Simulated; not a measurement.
# RbZnO4: what a guessed cell relaxes into, part 2 of 3

The task: take a trial cell of RbZnO4 to zero force and stress.

DFT PBE, scalar-relativistic, plane waves, PAW.

## 4. Final relaxation

input.yaml

```yaml
crystal:
  lattice:
    - [3.96, 0.0, 0.0]
    - [0.0, 3.96, 0.0]
    - [0.0, 0.0, 7.44046508]
  atoms:
    - { symbol: Rb, position: [0.5, 0.5, 0.5] }
    - { symbol: Zn, position: [0.0, 0.0, 0.0], spin: 0.26 }
    - { symbol: O, position: [0.0, 0.0, 0.7311996], spin: 1.15 }
    - { symbol: O, position: [0.5, 0.0, 0.0], spin: 1.19 }
    - { symbol: O, position: [0.0, 0.5, 0.0], spin: 1.19 }
    - { symbol: O, position: [0.0, 0.0, 0.2688004], spin: 1.15 }
basis:
  ecutwfc: 420
kpoints:
  mp_grid: { grid: [10, 10, 6] }
hamiltonian:
  xc: pbe
scf:
  occupations: { method: gaussian, width: 0.1 }
output:
  forces: true
  stress: true
  eigenvalues: true
  populations: true
  write_density: true
  write_potential: true
  elf: true
  volumetric_format: npy
magnetization:
  spin_polarized: true
relax:
  adjacent_minimum: "off"
  f_tol: 0.01
  max_steps: 80
  cell: { stress_tol: 0.05 }
```

Run with:

```sh
$ dft run input.yaml --threads 1 --pin off --max-ram 2560MiB --backend cpu --events-out ev --progress --plain --runs-dir out
```

Standard output:

```text
Warning: RAYON_NUM_THREADS=1 ignored (pool sized by the plan → 1); use --threads N
Engine: dft, aarch64-unknown-linux-gnu
Pseudopotentials: kind: paw
Pseudopotential: Rb, paw, valence charge 9, recommended cutoff 420 eV (normal), Rb.paw
Pseudopotential: Zn, paw, valence charge 12, recommended cutoff 420 eV (normal), Zn.paw
Pseudopotential: O, paw, valence charge 6, recommended cutoff 420 eV (normal), O.paw
Functional definition: PBE
  parameter kappa = 0.804
  parameter beta = 0.06672455060314922
  exchange = pbe_x(kappa = kappa, mu = beta*pi^2/3)
  correlation = pbe_c(beta = beta)
Crystal: 6 atoms, lattice volume = 116.678 Å³
Basis set: ecut = 420 eV, 2289 PW (Γ), exchange–correlation on 54×54×100 points (8 copies of the dense FFT grid, shifted against one another)
Bands: 31, of which v1, the nominal top of the filled ones, is band 23 counted from 1 (22 counted from 0)
Symmetry: 16 space group operations
Space group: P4/mmm (ITA 123), of the structure as read, at distance tolerance 4.9e-5 Å
Magnetic group: BNS 123.339 (UNI 999), of the structure as read, at distance tolerance 4.9e-5 Å
k-points: 84 of 600
Non-local potential: Rb, projectors of the file, l = 0: 3, l = 1: 2, l = 2: 2
Non-local potential: Zn, projectors of the file, l = 0: 2, l = 1: 2, l = 2: 3, l = 3: 1
Non-local potential: O, projectors of the file, l = 0: 2, l = 1: 2, l = 2: 1
PAW form: soft (Blöchl's): semilocal exchange-correlation on the pseudo side does not see the compensation charge
PAW one-centre angular grid: Rb, 110 points (default); XC on 64 Gauss nodes
PAW one-centre angular grid: Zn, 590 points (default); XC on 64 Gauss nodes
PAW one-centre angular grid: O, 110 points (default); XC on 64 Gauss nodes
Initial density: superposition of atomic densities (chi_scale 0.1, normalization cell, long waves kept (reshape's long-wave potential 0.38 eV rms))
Starting moments: Σ|m| = 4.94 μB on 5 of 6 sites
Initial wavefunctions: pseudopotential atomic-orbital guess
Functional: x = pbe(κ = 0.804, μ = 0.2195149727645171), c = pbe(β = 0.06672455060314922)
SCF iter   1: F=—  HF=-8850.250849 eV  |F-HF|=—  |Δ(HF+E_count)|=         —  Δρ=9.48e-2 (↑3.89e-2 ↓9.48e-2)  dr2=3.44e1  dr2_m=1.60e0  M=4.216 μB ∫|m|=4.474 μB  β_m=0.30  ethr=3.10e-3  ⟨swp⟩=7.8  Hψ=27048  notcnv=0
preconditioner: auto → Kerker (q_TF=auto, 2.328 Å⁻¹)  [metal: Δε(μ)=0.014 eV  Ē_g=11.586 eV  σ=0.100 eV  W_gap=0.08  n_scr=28 (ndim 8)  ℏωp=22.5 eV  f_vac=0.067  D(μ)=3.05/eV (n_scr^D=16)]
spin=Collinear: Kerker preconditioning applied to the charge; magnetization (m = ρ↑ − ρ↓) channel mixes plain (no charge-response kernel on spin).
SCF iter   2: F=—  HF=-8847.829010 eV  |F-HF|=—  |Δ(HF+E_count)|=    2.42e0  Δρ=5.94e-2 (↑2.84e-2 ↓5.94e-2)  dr2=8.69e0  dr2_m=4.81e-1  M=5.000 μB ∫|m|=5.091 μB  β_m=0.30  ethr=3.10e-3  ⟨swp⟩=2.6  Hψ=11216  notcnv=0  defer=602
SCF iter   3: F=—  HF=-8847.186491 eV  |F-HF|=—  |Δ(HF+E_count)|=   6.43e-1  Δρ=3.84e-2 (↑1.47e-2 ↓3.84e-2)  dr2=7.30e0  dr2_m=4.87e-1  M=4.876 μB ∫|m|=5.005 μB  β_m=0.30  ethr=3.10e-3  ⟨swp⟩=2.6  Hψ=9364  notcnv=0  defer=422
SCF iter   4: F=—  HF=-8846.489956 eV  |F-HF|=—  |Δ(HF+E_count)|=   6.97e-1  Δρ=1.40e-2 (↑1.40e-2 ↓1.18e-2)  dr2=1.66e0  dr2_m=1.00e-1  M=4.993 μB ∫|m|=5.110 μB  β_m=1.00  ethr=3.10e-3  ⟨swp⟩=3.5  Hψ=9786  notcnv=0  defer=422
SCF iter   5: F=—  HF=-8846.055080 eV  |F-HF|=—  |Δ(HF+E_count)|=   4.35e-1  Δρ=8.37e-3 (↑8.37e-3 ↓7.08e-3)  dr2=6.56e-1  dr2_m=9.54e-3  M=4.991 μB ∫|m|=5.145 μB  β_m=0.30  ethr=3.10e-3  ⟨swp⟩=3.5  Hψ=10646  notcnv=0  defer=410
SCF iter   6: F=—  HF=-8845.905687 eV  |F-HF|=—  |Δ(HF+E_count)|=   1.49e-1  Δρ=8.77e-3 (↑8.77e-3 ↓6.85e-3)  dr2=4.56e-1  dr2_m=3.65e-3  M=4.990 μB ∫|m|=5.145 μB  β_m=0.30  ethr=1.46e-3  ⟨swp⟩=3.1  Hψ=8852  notcnv=0  defer=408
Mixer restart at iter 6: flushing history
spin-set hold released at iteration 6 (site moments contracting): the magnetisation degrees of freedom join the quasi-Newton model from the next iteration; the mixer history was flushed
SCF iter   7: F=—  HF=-8845.920566 eV  |F-HF|=—  |Δ(HF+E_count)|=   1.49e-2  Δρ=2.03e-2 (↑5.16e-3 ↓2.03e-2)  dr2=5.59e-1  dr2_m=1.46e-1  M=5.000 μB ∫|m|=5.169 μB  β_m=0.26  ethr=1.01e-3  ⟨swp⟩=1.7  Hψ=5400  notcnv=0  defer=408
SCF iter   8: F=—  HF=-8845.909278 eV  |F-HF|=—  |Δ(HF+E_count)|=   1.13e-2  Δρ=5.80e-3 (↑5.80e-3 ↓4.03e-3)  dr2=1.63e-1  dr2_m=8.03e-3  M=4.997 μB ∫|m|=5.160 μB  β_m=0.10  ethr=1.01e-3  ⟨swp⟩=1.7  Hψ=6599  notcnv=0  defer=386
SCF iter   9: F=—  HF=-8845.914040 eV  |F-HF|=—  |Δ(HF+E_count)|=   4.76e-3  Δρ=4.54e-3 (↑4.54e-3 ↓4.02e-3)  dr2=9.93e-2  dr2_m=9.42e-3  M=4.999 μB ∫|m|=5.165 μB  β_m=0.29  ethr=3.61e-4  ⟨swp⟩=1.0  Hψ=5066  notcnv=0  defer=387
SCF iter  10: F=—  HF=-8845.926146 eV  |F-HF|=—  |Δ(HF+E_count)|=   1.21e-2  Δρ=1.89e-3 (↑1.80e-3 ↓1.89e-3)  dr2=3.93e-2  dr2_m=7.53e-4  M=4.999 μB ∫|m|=5.171 μB  β_m=0.32  ethr=2.21e-4  ⟨swp⟩=3.0  Hψ=8335  notcnv=0  defer=387
SCF iter  11: F=—  HF=-8845.925734 eV  |F-HF|=—  |Δ(HF+E_count)|=   4.12e-4  Δρ=1.86e-3 (↑7.61e-4 ↓1.86e-3)  dr2=1.76e-2  dr2_m=1.16e-3  M=4.999 μB ∫|m|=5.176 μB  β_m=0.49  ethr=8.73e-5  ⟨swp⟩=2.4  Hψ=7305  notcnv=0  defer=382
SCF iter  12: F=—  HF=-8845.925687 eV  |F-HF|=—  |Δ(HF+E_count)|=   4.70e-5  Δρ=2.82e-3 (↑4.54e-4 ↓2.82e-3)  dr2=2.32e-2  dr2_m=2.21e-3  M=4.999 μB ∫|m|=5.174 μB  β_m=0.55  ethr=3.91e-5  ⟨swp⟩=1.0  Hψ=5668  notcnv=0  defer=381
SCF iter  13: F=—  HF=-8845.924653 eV  |F-HF|=—  |Δ(HF+E_count)|=   1.03e-3  Δρ=1.18e-3 (↑2.06e-4 ↓1.18e-3)  dr2=4.88e-3  dr2_m=3.30e-4  M=4.999 μB ∫|m|=5.172 μB  β_m=0.55  ethr=3.91e-5  ⟨swp⟩=1.0  Hψ=5376  notcnv=0  defer=382
SCF iter  14: F=—  HF=-8845.924313 eV  |F-HF|=—  |Δ(HF+E_count)|=   3.40e-4  Δρ=3.24e-4 (↑1.24e-4 ↓3.24e-4)  dr2=3.14e-4  dr2_m=2.77e-5  M=4.999 μB ∫|m|=5.172 μB  β_m=0.77  ethr=1.09e-5  ⟨swp⟩=1.0  Hψ=4822  notcnv=0  defer=382
SCF iter  15: F=—  HF=-8845.924365 eV  |F-HF|=—  |Δ(HF+E_count)|=   5.17e-5  Δρ=6.14e-5 (↑4.21e-5 ↓6.14e-5)  dr2=9.28e-6  dr2_m=7.69e-7  M=4.999 μB ∫|m|=5.172 μB  β_m=0.84  ethr=6.97e-7  ⟨swp⟩=2.2  Hψ=7453  notcnv=0  defer=382
SCF iter  16: F=—  HF=-8845.923945 eV  |F-HF|=—  |Δ(HF+E_count)|=   4.20e-4  Δρ=6.91e-5 (↑2.04e-5 ↓6.91e-5)  dr2=1.18e-5  dr2_m=9.33e-7  M=4.999 μB ∫|m|=5.172 μB  β_m=0.84  ethr=2.06e-8  ⟨swp⟩=2.0  Hψ=8485  notcnv=0  defer=382
SCF iter  17: F=—  HF=-8845.923946 eV  |F-HF|=—  |Δ(HF+E_count)|=   9.66e-7  Δρ=3.03e-5 (↑8.18e-6 ↓3.03e-5)  dr2=2.28e-6  dr2_m=2.15e-7  M=4.999 μB ∫|m|=5.172 μB  β_m=0.78  ethr=2.06e-8  ⟨swp⟩=2.3  Hψ=7905  notcnv=0  defer=382
SCF iter  18: F=—  HF=-8845.923947 eV  |F-HF|=—  |Δ(HF+E_count)|=   4.52e-7  Δρ=6.23e-5 (↑8.63e-6 ↓6.23e-5)  dr2=7.21e-6  dr2_m=8.67e-7  M=4.999 μB ∫|m|=5.172 μB  β_m=0.52  ethr=5.06e-9  ⟨swp⟩=2.0  Hψ=6927  notcnv=0  defer=382  recentre
iter 19 did not close the SCF: its close was put off until two iterations running show no level that it waits for move by more than its bar (scf_convergence_deferred on its scf_iter line)
SCF iter  19: F=-8845.923946 eV  HF=-8845.923946 eV  |F-HF|=1.22e-8  |Δ(HF+E_count)|=   4.49e-7  Δρ=3.76e-6 (↑3.08e-6 ↓3.76e-6)  dr2=8.76e-8  dr2_m=1.61e-9  M=4.999 μB ∫|m|=5.172 μB  β_m=0.76  ethr=2.22e-10  ⟨swp⟩=14.3  Hψ=40279  notcnv=0
iter 20 did not close the SCF: its close was put off until two iterations running show no level that it waits for move by more than its bar (scf_convergence_deferred on its scf_iter line)
SCF iter  20: F=-8845.923946 eV  HF=-8845.923946 eV  |F-HF|=8.95e-9  |Δ(HF+E_count)|=   4.64e-8  Δρ=3.03e-6 (↑1.13e-6 ↓3.03e-6)  dr2=2.15e-8  dr2_m=2.34e-9  M=4.999 μB ∫|m|=5.172 μB  β_m=0.78  ethr=1.95e-10  ⟨swp⟩=5.7  Hψ=30205  notcnv=0
SCF iter  21: F=-8845.923946 eV  HF=-8845.923946 eV  |F-HF|=3.47e-9  |Δ(HF+E_count)|=   5.94e-9  Δρ=1.87e-6 (↑5.37e-7 ↓1.87e-6)  dr2=6.33e-9  dr2_m=7.43e-10  M=4.999 μB ∫|m|=5.172 μB  ethr=4.77e-11  ⟨swp⟩=5.3  Hψ=27729  notcnv=0
SCF 1 converged in 21 iterations: F = -8845.923946 eV  dr2 = 6.33e-9
relax step   1: F+E_penalty+E_count = -8845.92394637 eV  Δ(F+E_penalty+E_count) = +0.000e0 eV  max|allowed force component| = 2.983e-1 eV/Å  Δτ_max = 0.0000 Å  P = -2.286 GPa  Ω = 116.678 Å³  (21 SCF iters, dr2 threshold 1.00e-7 eV, accepted)
[... from here on, the SCF cycles and remarks between the steps are left out, and one step in 2 is shown ...]
relax step   2: F+E_penalty+E_count = -8846.09151313 eV  Δ(F+E_penalty+E_count) = -1.676e-1 eV  max|allowed force component| = 2.656e-1 eV/Å  Δτ_max = 0.0764 Å  P = -1.282 GPa  Ω = 110.958 Å³  energy of the carried Pulay correction = +1.742e-2 eV  (13 SCF iters, dr2 threshold 6.00e-7 eV, accepted)
relax step   4: F+E_penalty+E_count = -8846.24216239 eV  Δ(F+E_penalty+E_count) = -4.091e-2 eV  max|allowed force component| = 2.168e-2 eV/Å  Δτ_max = 0.1138 Å  P = -0.807 GPa  Ω = 103.957 Å³  energy of the carried Pulay correction = +3.996e-2 eV  (15 SCF iters, dr2 threshold 6.00e-7 eV, accepted)
relax step   6: F+E_penalty+E_count = -8846.99131213 eV  Δ(F+E_penalty+E_count) = -6.591e-1 eV  max|allowed force component| = 3.907e0 eV/Å  Δτ_max = 0.1918 Å  P = -0.783 GPa  Ω = 91.523 Å³  energy of the carried Pulay correction = +8.376e-2 eV  (15 SCF iters, dr2 threshold 6.00e-7 eV, accepted)
relax step   8: F+E_penalty+E_count = -8848.37360933 eV  Δ(F+E_penalty+E_count) = -5.801e-2 eV  max|allowed force component| = 7.266e0 eV/Å  Δτ_max = 0.1948 Å  P = +8.510 GPa  Ω = 87.939 Å³  energy of the carried Pulay correction = +9.738e-2 eV  (15 SCF iters, dr2 threshold 6.00e-7 eV, accepted)
relax step  10: F+E_penalty+E_count = -8849.02460943 eV  Δ(F+E_penalty+E_count) = -1.423e-1 eV  max|allowed force component| = 7.788e-2 eV/Å  Δτ_max = 0.0867 Å  P = +0.039 GPa  Ω = 97.049 Å³  energy of the carried Pulay correction = +6.366e-2 eV  (13 SCF iters, dr2 threshold 6.00e-7 eV, accepted)
relax step  12: F+E_penalty+E_count = -8849.02444236 eV  Δ(F+E_penalty+E_count) = +5.717e-4 eV  max|allowed force component| = 3.956e-3 eV/Å  Δτ_max = 0.0039 Å  P = +0.003 GPa  Ω = 98.606 Å³  energy of the carried Pulay correction = +5.819e-2 eV  (10 SCF iters, dr2 threshold 6.79e-8 eV, accepted)
relax step  14: F+E_penalty+E_count = -8849.01328623 eV  Δ(F+E_penalty+E_count) = -6.631e-3 eV  max|allowed force component| = 2.996e-3 eV/Å  Δτ_max = 0.0106 Å  P = +0.075 GPa  Ω = 97.101 Å³  energy of the carried Pulay correction = +4.634e-3 eV  (9 SCF iters, dr2 threshold 6.00e-7 eV, accepted)
relax step  16: F+E_penalty+E_count = -8849.00900256 eV  Δ(F+E_penalty+E_count) = +3.714e-3 eV  max|allowed force component| = 1.669e-3 eV/Å  Δτ_max = 0.0000 Å  P = -0.063 GPa  Ω = 97.280 Å³  stress off target by 6.53e-2 GPa  SCF on the basis re-selected at this cell (its energy is not comparable with the rows above)  (9 SCF iters)
relax step  18: F+E_penalty+E_count = -8849.00901636 eV  Δ(F+E_penalty+E_count) = +6.113e-4 eV  max|allowed force component| = 7.536e-4 eV/Å  Δτ_max = 0.0000 Å  P = -0.009 GPa  Ω = 97.097 Å³  stress off target by 1.18e-2 GPa  SCF on the basis re-selected at this cell (its energy is not comparable with the rows above)  (7 SCF iters)
[... 1 line left out ...]
SCF converged after 7 iterations
Magnetization: 2.7743 μB (23.8872 up, 21.1128 down)
Absolute magnetization: 2.9051 μB (∫|ρ↑−ρ↓|, with the PAW one-centre terms)
Spin contamination: 0.0128 ħ² per cell (⟨S²⟩ above its minimum at these occupations)
Per-site moments (μB) at R_I (Å): [(-0.002941228903571154, 1.1836105472946583), (0.043528496602563235, 0.8149509738771913), (0.3961201297405609, 0.5390500830920849), (0.6573581815653436, 0.8149509738771913), (0.6573581815653436, 0.8149509738771913), (0.39612012974056077, 0.5390500830920849)]
Free energy (F): -8849.009016 eV
Harris-Foulkes:  -8849.009016 eV  (|F-HF|=2.36e-11)
Internal energy: -8848.983470 eV  (E = F + TS)
E sigma→0 (E₀):  -8848.996243 eV
Entropy (-TS):   -0.025547 eV (-4.258 meV/atom)
Fermi energy:    3.984917 eV
--- Per-component energies (eV) ---
  E_band       = -190.288709
  E_kinetic    = 1010.198500
  E_local      = -4265.328765  (includes V_loc(G=0)·N_el)
  E_nonlocal   = 983.927150
  E_hartree    = 1606.983882
  E_xc         = -557.187201
  E_vxc        = -557.656110  (∫ρ·V_xc dr)
  E_paw        = -5076.603211  (= ΣΔE_a)
  E_vpaw       = -575.406193  (= ΣTr[D̂ρ^β])
  E_aug_tail   = 0.008951  (compensation charges beyond the density's cutoff)
  E_ewald      = -2550.982775
  E_smearing   = -0.025547  (= −TS)
  E_closure    = 0.000000  (closes the sum)
  Σ components = -8849.009016   (vs F -8849.009016, Δ=0.00e0)
--- Forces (eV/Å), atoms counted from 1 ---
  atom   1  Rb     0.00000000     0.00000000     0.00000000
  atom   2  Zn     0.00000000     0.00000000     0.00000000
  atom   3  O      0.00000000     0.00000000    -0.00075362
  atom   4  O     -0.00000000     0.00000000     0.00000000
  atom   5  O      0.00000000     0.00000000     0.00000000
  atom   6  O      0.00000000     0.00000000     0.00075362
  max |Σ_I F_I| component: 7.89e-31 eV/Å
--- Stress (GPa, compression-positive) ---
       -0.007679       0.000000       0.000000
        0.000000      -0.007679       0.000000
        0.000000       0.000000      -0.011753
  P = ⅓ Tr σ = -0.0090 GPa (-0.090 kbar)
--- Band table (eV; the first three rows and the last of 168) ---
[... 4 lines left out ...]
--- Relaxed structure (15 steps of the walk, 15 accepted, 3 SCFs on fresh bases) ---
  F+E_penalty+E_count = -8849.00901636 eV   max|allowed force component| = 7.536e-4 eV/Å   (the final SCF, on the basis selected at the relaxed cell)
  cell:  # Å, volume = 97.0972 Å³
    - [3.9512774491015334, -2.0485103635994008e-34, 0.0]
    - [-4.5847612899605645e-34, 3.9512774491015334, 0.0]
    - [0.0, 0.0, 6.219160251143199]
  atoms:
    - { symbol: Rb, position: [0.5, 0.5, 0.5] }
    - { symbol: Zn, position: [6.284264041577817e-34, -8.96858652849597e-36, -6.21725822180928e-19] }
    - { symbol: O, position: [2.9700823930776466e-34, -3.2430978823696376e-35, 0.6050614574518338] }
    - { symbol: O, position: [0.5, -7.306271284908895e-36, -6.21725822180928e-19] }
    - { symbol: O, position: [-1.0538841170735818e-33, 0.5, -6.21725822180928e-19] }
    - { symbol: O, position: [3.7793924430983244e-34, -1.6092794715297706e-35, 0.3949385425481659] }
--- Löwdin populations: 6 sites ---
  site symbol       q [e]    m [muB]
     0     Rb      8.1966    -0.0130
     1     Zn     10.4271     0.0136
     2      O      6.2524     0.6503
     3      O      6.8083     0.7534
     4      O      6.8083     0.7534
     5      O      6.2524     0.6503
  spilling = 0.005664 (of n_electrons = 45.000000)
```

Wall time 38 min (1 thread of Arm Neoverse N1, shared host); peak memory 0.69 GiB.

The steps of the relaxation:

| step | E - E(step 1) (eV/cell) | largest force component (eV/Å) | pressure (GPa) | volume (Å³) |
| --- | --- | --- | --- | --- |
| 1 | 0.0000 | 0.2983 | -2.29 | 116.68 |
| 2 | -0.1676 | 0.2656 | -1.28 | 110.96 |
| 3 | -0.2773 | 0.1146 | 0.26 | 106.46 |
| 4 | -0.3182 | 0.0217 | -0.81 | 103.96 |
| 5 | -0.4083 | 0.6782 | -0.12 | 97.87 |
| 6 | -1.0674 | 3.9069 | -0.78 | 91.52 |
| 7 | -2.3917 | 4.2295 | -0.37 | 89.56 |
| 8 | -2.4497 | 7.2657 | 8.51 | 87.94 |
| 9 | -2.9583 | 2.1352 | -1.08 | 93.51 |
| 10 | -3.1007 | 0.0779 | 0.04 | 97.05 |
| 11 | -3.1011 | 0.0152 | -0.03 | 98.34 |
| 12 | -3.1005 | 0.0040 | 0.00 | 98.61 |
| 13 | -3.0827 | 0.0063 | -0.34 | 98.61 |
| 14 | -3.0893 | 0.0030 | 0.08 | 97.10 |
| 15 | -3.0888 | 0.0003 | -0.01 | 97.28 |
| 16 | -3.0851 | 0.0017 | -0.06 | 97.28 |
| 17 | -3.0857 | 0.0010 | 0.00 | 97.10 |
| 18 | -3.0851 | 0.0008 | -0.01 | 97.10 |

Step 1 is the start. Steps 13, 16, 18 each repeat the geometry before them on a plane-wave basis chosen anew, so the energy can jump there without any move.

|  | before | after | change |
| --- | --- | --- | --- |
| a (Å) | 3.960 | 3.951 | -0.2 % |
| b (Å) | 3.960 | 3.951 | -0.2 % |
| c (Å) | 7.440 | 6.219 | -16.4 % |
| volume (Å³/atom) | 19.45 | 16.18 | -16.8 % |
| shortest distance (Å) | 1.980 | 1.307 | -34.0 % |
| space group (0.01 Å) | P4/mmm | P4/mmm | same |

The run keeps the 16 symmetry operations of the start, so it could not have lowered the symmetry.

Per atom:

```
atom  moment in the atom's sphere (μB)  Löwdin electrons
 Rb1                              0.00              8.20
 Zn2                              0.04             10.43
  O3                              0.40              6.25
  O4                              0.66              6.81
  O5                              0.66              6.81
  O6                              0.40              6.25
```

The Löwdin counts miss 0.25 of the 45 electrons, which the atomic orbitals do not span, so they are no charges.

Density in a lattice plane of the grid's cell (edges 3.95 and 6.22 Å, at 1.000 of the third edge), which holds Zn and O.

Values in e/Å³, 12 rows by 8 columns:
```
 4.76  1.18  0.33  1.19  3.02  1.19  0.33  1.18
 0.26  0.16  0.10  0.17  0.26  0.17  0.10  0.16
 0.36  0.21  0.07  0.04  0.04  0.04  0.07  0.21
 4.24  1.76  0.19  0.03  0.02  0.03  0.19  1.76
 6.54  2.91  0.26  0.04  0.02  0.04  0.26  2.91
 2.78  1.12  0.17  0.03  0.02  0.03  0.17  1.12
 6.54  2.91  0.26  0.04  0.02  0.04  0.26  2.91
 4.24  1.76  0.19  0.03  0.02  0.03  0.19  1.76
 0.36  0.21  0.07  0.04  0.04  0.04  0.07  0.21
 0.26  0.16  0.10  0.17  0.26  0.17  0.10  0.16
 4.76  1.18  0.33  1.19  3.02  1.19  0.33  1.18
46.06  5.58  0.61  3.15  7.59  3.15  0.61  5.58
```
Columns run along the first of these edges and rows up along the second, over one cell in 8 and 12 even steps from the bottom left corner. Atoms in the plane (fractional): Zn at (0.00, 1.00), O at (0.00, 0.61), O at (0.50, 1.00), O at (0.00, 0.39).

ELF in the same plane.

Ten even steps from ' ' (0.00) to '@' (0.87):
```
      ..::##@@%%##%%@@##::..    
........::**%%@@@@@@%%**::......
..........--**%%%%%%**--........
          ..::==++==::..        
====--..        ..        ..--==
%%%%%%##==..          ..==##%%%%
##%%@@@@##--          --##@@@@%%
--**@@@@##--          --##@@@@**
++**##**--..          ..--**##**
%%##++--..              ..--++##
++**##**--..          ..--**##**
--**@@@@##--          --##@@@@**
##%%@@@@##--          --##@@@@%%
%%%%%%##==..          ..==##%%%%
====--..        ..        ..--==
          ..::==++==::..        
..........--**%%%%%%**--........
........::**%%@@@@@@%%**::......
      ..::##@@%%##%%@@##::..    
      ..::##%%**::**%%##::..    
```
Columns run along the first of these edges and rows up along the second, over one cell in 16 and 20 even steps from the bottom left corner. Atoms in the plane (fractional): Zn at (0.00, 1.00), O at (0.00, 0.61), O at (0.50, 1.00), O at (0.00, 0.39).

Both are smooth fields of the valence electrons: close to the nuclei they are not physical.

Spin density (up less down) in a lattice plane of the grid's cell (edges 3.95 and 6.22 Å, at 1.000 of the third edge), which holds Zn and O.

Ten even steps from ' ' (-0.02 e/Å³) to '@' (1.02 e/Å³):
```
..          ..--==--..          
                ..              
                                
                                
                                
                                
..----..                  ..----
##@@++..                  ..++@@
..::..                      ..::
                                
..::..                      ..::
##@@++..                  ..++@@
..----..                  ..----
                                
                                
                                
                                
                ..              
..          ..--==--..          
--..        ::++@@++::        ..
```
Columns run along the first of these edges and rows up along the second, over one cell in 16 and 20 even steps from the bottom left corner. Atoms in the plane (fractional): Zn at (0.00, 1.00), O at (0.00, 0.61), O at (0.50, 1.00), O at (0.00, 0.39).

Maxima of ELF outside the ion cores: 0.89 beside O, off the lines to its neighbours, 0.6 Å from O; 0.87 in the shell around O, 0.6 Å from O; 0.75 on the O–O line, 0.7 Å from O.

(Part 2 of 3 ends here.)
